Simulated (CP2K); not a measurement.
# Si2H5SF (SMILES F[SiH]([SiH3])S) at AM1

Aim: the energy change on altering one bond length of Si2H5SF at AM1, from 2 runs. 

The results are computed with CP2K 2026.2.

3 further runs of the same task are left out: 1 that didn't finish, 2 set aside as unsound or not needed.

## Step 1: The molecule

Si2H5SF has 9 atoms, charge 0, and is taken as a singlet. As SMILES, `F[SiH]([SiH3])S`. The coordinates come from a GFN2-xTB relaxation. This is one conformer, not always the lowest.

Bond lengths: F1–Si2 1.620 Å, Si2–Si3 2.312 Å, Si2–S4 2.163 Å, Si2–H5 1.451 Å, Si3–H6 1.464 Å, Si3–H7 1.464 Å, Si3–H8 1.467 Å, S4–H9 1.325 Å. Some angles: F1–Si2–Si3 107.9°, F1–Si2–S4 104.7°, Si3–Si2–S4 114.1°, F1–Si2–H5 102.7°, Si3–Si2–H5 122.9°, S4–Si2–H5 102.7°, Si2–Si3–H6 110.3°, Si2–Si3–H7 109.6°, Si2–Si3–H8 112.1°, Si2–S4–H9 95.8°.

## Step 2: Energy and gradient at AM1

molecule.xyz reads:

```xyz
9

F     -2.028670     0.391740    -0.317530
Si    -0.460580     0.797160    -0.295090
Si     0.621770    -0.636280     1.160060
S      0.181410     0.617680    -2.353260
H     -0.504200     2.234070    -0.097910
H      2.048910    -0.317760     1.220680
H      0.053030    -0.493880     2.501700
H      0.488140    -2.039890     0.753540
H     -0.399810    -0.552840    -2.572190
```

gas.inp reads:

```
&GLOBAL
    PROJECT gas
    RUN_TYPE ENERGY_FORCE
    PRINT_LEVEL MEDIUM
&END GLOBAL
&FORCE_EVAL
    METHOD QUICKSTEP
    &DFT
        &QS
            METHOD AM1
            EPS_DEFAULT 1.0E-10
            &SE
                &COULOMB
                    CUTOFF [angstrom] 50
                    RC_RANGE [angstrom] 0
                &END COULOMB
                &EXCHANGE
                    CUTOFF [angstrom] 50
                    RC_RANGE [angstrom] 0
                &END EXCHANGE
            &END SE
        &END QS
        &POISSON
            PERIODIC NONE
            POISSON_SOLVER ANALYTIC
        &END POISSON
        &SCF
            SCF_GUESS ATOMIC
            EPS_SCF 1.0E-06
            MAX_SCF 100
            ADDED_MOS 8
            &DIAGONALIZATION
                ALGORITHM STANDARD
            &END DIAGONALIZATION
            &MIXING
                METHOD DIRECT_P_MIXING
                ALPHA 0.4
            &END MIXING
        &END SCF
        &PRINT
            &MOMENTS
                PERIODIC F
                REFERENCE COM
                MAX_MOMENT 1
            &END MOMENTS
            &MO ON
                ENERGIES T
                OCCUPATION_NUMBERS T
                NDIGITS 6
                &EACH
                    QS_SCF 0
                &END EACH
                ADD_LAST NUMERIC
            &END MO
            &HIRSHFELD OFF
            &END HIRSHFELD
        &END PRINT
    &END DFT
    &SUBSYS
        # box in angstrom
        &CELL
            ABC 16.1 16.3 17.1
            PERIODIC NONE
        &END CELL
        &TOPOLOGY
            COORD_FILE_NAME molecule.xyz
            COORD_FILE_FORMAT XYZ
            &CENTER_COORDINATES
            &END CENTER_COORDINATES
        &END TOPOLOGY
    &END SUBSYS
    # extra output
    &PRINT
        &FORCES ON
        &END FORCES
    &END PRINT
&END FORCE_EVAL
```

Launch:

```
$ OMP_NUM_THREADS=1 cp2k.psmp gas.inp > gas.out
```

What it wrote:

```text
CP2K| version string:                                       CP2K version 2026.2
[...]
 GLOBAL| Method name                                                        CP2K
[...]
 GLOBAL| Run type                                                   ENERGY_FORCE
[...]
                             - Atoms:                                          9
[...]
                             - Spherical basis functions:                     21
[...]
 Number of electrons:                                                         26
[...]
     1 P_Mix/Diag. 0.40E+00    0.0     0.84273903       -29.9243269932 -2.99E+01
[...]
    18 DIIS/Diag.  0.15E-06    0.0     0.00000025       -33.6770702242 -1.96E-12
  *** SCF run converged in    18 steps ***
  Core-core repulsion energy [eV]:                           1377.60921369874723
  Core Hamiltonian energy [eV]:                             -1487.99188529100661
  Two-electron integral energy [eV]:                        -1612.03402688566757
  Electronic energy [eV]:                                   -2294.00889873384040
  Total energy [eV]:                                         -916.39968503509328
  Atomic reference energy [eV]:                               913.40417083012551
  Heat of formation [kcal/mol]:                               -69.07820407784490
[...]
 SE_DIPOLE| Moment [Debye]         -0.24870897       0.72463090      -1.54519825
 SE_DIPOLE| Derivative [a.u.]       0.00000000       0.00000000       0.00000000
 ENERGY| Total FORCE_EVAL ( QS ) energy [hartree]            -33.677070224206972
 FORCES| Atomic forces [hartree/bohr]
 FORCES|   Atom     x               y               z               |f|
 FORCES|      1 -1.12976536E-02 -5.81874664E-03  5.29055161E-03   1.37653451E-02
 FORCES|      2 -3.12687583E-02  1.62575835E-02  9.03030776E-03   3.63811864E-02
 FORCES|      3  1.54742774E-02 -1.22509314E-02  1.62063532E-02   2.55379025E-02
 FORCES|      4  1.75820759E-02 -2.93539219E-03 -3.31494135E-02   3.76381394E-02
 FORCES|      5  9.82373291E-03  5.07437499E-03  6.45215450E-03   1.28017697E-02
 FORCES|      6  2.16179392E-03  7.67381196E-04  1.67983941E-04   2.30009684E-03
 FORCES|      7 -1.13747458E-03  6.54094222E-04  1.59228478E-03   2.06326404E-03
 FORCES|      8 -1.41889168E-03  4.72389528E-04 -1.84363786E-03   2.37390101E-03
 FORCES|      9  8.08980347E-05 -2.22075316E-03 -3.74658448E-03   4.35605146E-03
 FORCES| Sum    -1.25160299E-15  8.32667268E-17  7.77156117E-16
 FORCES| Total atomic force                                       1.47560666E-15
[...]
```

It took 0.4 s on 1 thread of Arm Neoverse N1, shared host; peak memory 0.14 GiB.

## Step 3: The distorted shape

molecule.xyz reads:

```xyz
9

F     -3.455793     0.073224    -0.378149
Si    -1.887703     0.478644    -0.355709
Si    -0.805353    -0.954796     1.099441
S     -1.245713     0.299164    -2.413879
H     -1.931323     1.915554    -0.158529
H      2.048910    -0.317760     1.220680
H     -1.374093    -0.812396     2.441081
H     -0.938983    -2.358406     0.692921
H     -1.826933    -0.871356    -2.632809
```

gas.inp reads:

```
&GLOBAL
 PROJECT_NAME gas
 RUN_TYPE ENERGY_FORCE
 PRINT_LEVEL MEDIUM
&END GLOBAL

&FORCE_EVAL
 METHOD QS
 &DFT
  &QS
   METHOD AM1
   EPS_DEFAULT 1.0E-10
   &SE
    &COULOMB
     CUTOFF [angstrom] 50
     RC_RANGE [angstrom] 0
    &END COULOMB
    &EXCHANGE
     CUTOFF [angstrom] 50
     RC_RANGE [angstrom] 0
    &END EXCHANGE
   &END SE
  &END QS
  &POISSON
   PERIODIC NONE
   POISSON_SOLVER ANALYTIC
  &END POISSON
  # SCF settings
  &SCF
   SCF_GUESS ATOMIC
   EPS_SCF 1.0E-06
   MAX_SCF 100
   ADDED_MOS 8
   &DIAGONALIZATION
    ALGORITHM STANDARD
   &END DIAGONALIZATION
   &MIXING
    METHOD DIRECT_P_MIXING
    ALPHA 0.4
   &END MIXING
  &END SCF
  # extra output
  &PRINT
   &MOMENTS
    PERIODIC F
    REFERENCE COM
    MAX_MOMENT 1
   &END MOMENTS
   &MO ON
    ENERGIES T
    OCCUPATION_NUMBERS T
    NDIGITS 6
    &EACH
     QS_SCF 0
    &END EACH
    ADD_LAST NUMERIC
   &END MO
   &HIRSHFELD OFF
   &END HIRSHFELD
  &END PRINT
 &END DFT
 # atoms, cell and kinds
 &SUBSYS
  &CELL
   ABC 17.5 16.3 17.1
   PERIODIC NONE
  &END CELL
  &TOPOLOGY
   COORD_FILE_NAME molecule.xyz
   COORD_FILE_FORMAT XYZ
   &CENTER_COORDINATES
   &END CENTER_COORDINATES
  &END TOPOLOGY
 &END SUBSYS
 &PRINT
  &FORCES ON
  &END FORCES
 &END PRINT
&END FORCE_EVAL
```

Launch:

```
$ OMP_NUM_THREADS=1 cp2k.psmp -i gas.inp > gas.out 2>&1
```

What it wrote:

```text
CP2K| version string:                                       CP2K version 2026.2
[...]
 GLOBAL| Method name                                                        CP2K
[...]
 GLOBAL| Run type                                                   ENERGY_FORCE
[...]
                             - Atoms:                                          9
[...]
                             - Spherical basis functions:                     21
[...]
 Number of electrons:                                                         26
[...]
     1 P_Mix/Diag. 0.40E+00    0.0     0.90361724       -29.9909771731 -3.00E+01
[...]
    18 DIIS/Diag.  0.15E-06    0.0     0.00000026       -33.5147165264 -2.38E-12
  *** SCF run converged in    18 steps ***
  Core-core repulsion energy [eV]:                           1347.41984830663137
  Core Hamiltonian energy [eV]:                             -1487.07959684448133
  Two-electron integral energy [eV]:                        -1544.64413540963392
  Electronic energy [eV]:                                   -2259.40166454929840
  Total energy [eV]:                                         -911.98181624266692
  Atomic reference energy [eV]:                               913.40417083012551
  Heat of formation [kcal/mol]:                                32.80027859676918
[...]
 SE_DIPOLE| Moment [Debye]         -1.43137598       0.56049049      -1.76681542
 SE_DIPOLE| Derivative [a.u.]       0.00000000       0.00000000       0.00000000
 ENERGY| Total FORCE_EVAL ( QS ) energy [hartree]            -33.514716526368119
 FORCES| Atomic forces [hartree/bohr]
 FORCES|   Atom     x               y               z               |f|
 FORCES|      1 -1.05119313E-02 -6.33136075E-03  5.86758708E-03   1.36020369E-02
 FORCES|      2 -2.66579078E-02  1.56440866E-02  1.16024862E-02   3.30151356E-02
 FORCES|      3  4.86887119E-02 -2.67149003E-03  1.58060918E-02   5.12597314E-02
 FORCES|      4  1.76319947E-02 -2.89214305E-03 -3.37979823E-02   3.82302935E-02
 FORCES|      5  9.59290179E-03  5.10421978E-03  6.20784824E-03   1.25145597E-02
 FORCES|      6 -4.73000057E-02 -1.08658076E-02 -1.73600332E-03   4.85630520E-02
 FORCES|      7  4.27350039E-03  1.84095784E-03  1.21493224E-03   4.80915707E-03
 FORCES|      8  4.14682445E-03  2.42642982E-03 -1.46310753E-03   5.02238970E-03
 FORCES|      9  1.35911511E-04 -2.25489268E-03 -3.70185233E-03   4.33667195E-03
 FORCES| Sum    -2.15105711E-16  6.93889390E-17  9.99200722E-16
 FORCES| Total atomic force                                       1.02444491E-15
[...]
```

Wall time 0.4 s (1 thread of Arm Neoverse N1, shared host); peak memory 0.14 GiB.

## Step 4: Results

Level: AM1.

| quantity | value |
| --- | --- |
| first shape: total energy | -33.67707 Eh |
| first shape: dipole moment | 1.72 D |
| first shape: HOMO energy | -9.80 eV |
| first shape: LUMO energy | -1.69 eV |
| first shape: HOMO–LUMO gap | 8.12 eV |
| first shape: heat of formation at this unrelaxed shape | -69.1 kcal/mol |
| first shape: largest force on an atom | 1.935 eV/Å |
| distorted shape: total energy | -33.51472 Eh |
| distorted shape: dipole moment | 2.34 D |
| distorted shape: HOMO energy | -8.90 eV |
| distorted shape: LUMO energy | -2.28 eV |
| distorted shape: HOMO–LUMO gap | 6.62 eV |
| distorted shape: heat of formation at this unrelaxed shape | 32.8 kcal/mol |
| distorted shape: largest force on an atom | 2.636 eV/Å |
| energy change with the Si3–H6 bond stretched from 1.464 to 2.927 Å | 4.418 eV |

What this shows: One bond (distorted shape) is far stretched, which a spin-restricted single reference describes badly. With the Si3–H6 bond stretched from 1.464 to 2.927 Å the energy rises by 4.42 eV (102 kcal/mol). The first shape isn't relaxed at this level, so the change isn't measured from a minimum. A restricted reference can't describe the breaking bond well at this length. The largest force (first shape) is 1.94 eV/Å: the shape isn't a stationary point for this species at this level.
